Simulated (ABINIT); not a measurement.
The system is DyO.

```
Dy O
1.0
     2.77066    0.00000    0.00000
     0.00000    2.77066    0.00000
     0.00000    0.00000    2.77066
Dy O
1 1
Direct
  0.00000 0.00000 0.00000
  0.50000 0.50000 0.50000
```

The cell comes from a database or a generator and needn't be the stable form of this composition.

Base run:

- Program: ABINIT 10.8.3 (patched build)
- Functional: PBE
- Potentials or basis: unnamed-code PAW PBE default generated set, frozen core
- Cutoff: 435 eV
- k mesh: 7 × 7 × 7
- Occupations: gaussian, width 0.05 eV
- Spin: collinear spin, ferromagnetic start
- Starting moments: [5.0, 0.0] μB
- Hubbard terms: Dy f U = 6 eV

Its results: band gap on the k mesh none (metal or under the smearing width); pressure 52.7 GPa; net moment 4.15 μB per cell; site moments Dy +4.16; O -0.01 μB.

Problem. The run is repeated on the same cell with these changes: functional from PBE to PBEsol. What comes out?

Solution. Band gap on the k mesh none (metal or under the smearing width); pressure 47.2 GPa; net moment 2.08 μB per cell; site moments Dy +2.09; O -0.03 μB.

PBEsol binds more tightly than PBE, so the same cell stands under less pressure.

Caveats: the magnetic or orbital state may not be the lowest; the pressure on the cell as given is tens of GPa; spin-orbit coupling is left out, which moves the levels of the heavy elements; the atomic spheres overlap; the PAW data sets were made with another functional, which shifts forces and pressure a little (some runs).

Wall times with 2 atoms in the input: PBE+U single point, 2.3 min; PBEsol+U single point, 5.8 min. They ran on one thread of Arm Neoverse V2. Launch command: `abinit run.abi > log 2>&1`. This isn't a like-for-like benchmark. The hosts were shared with other jobs.
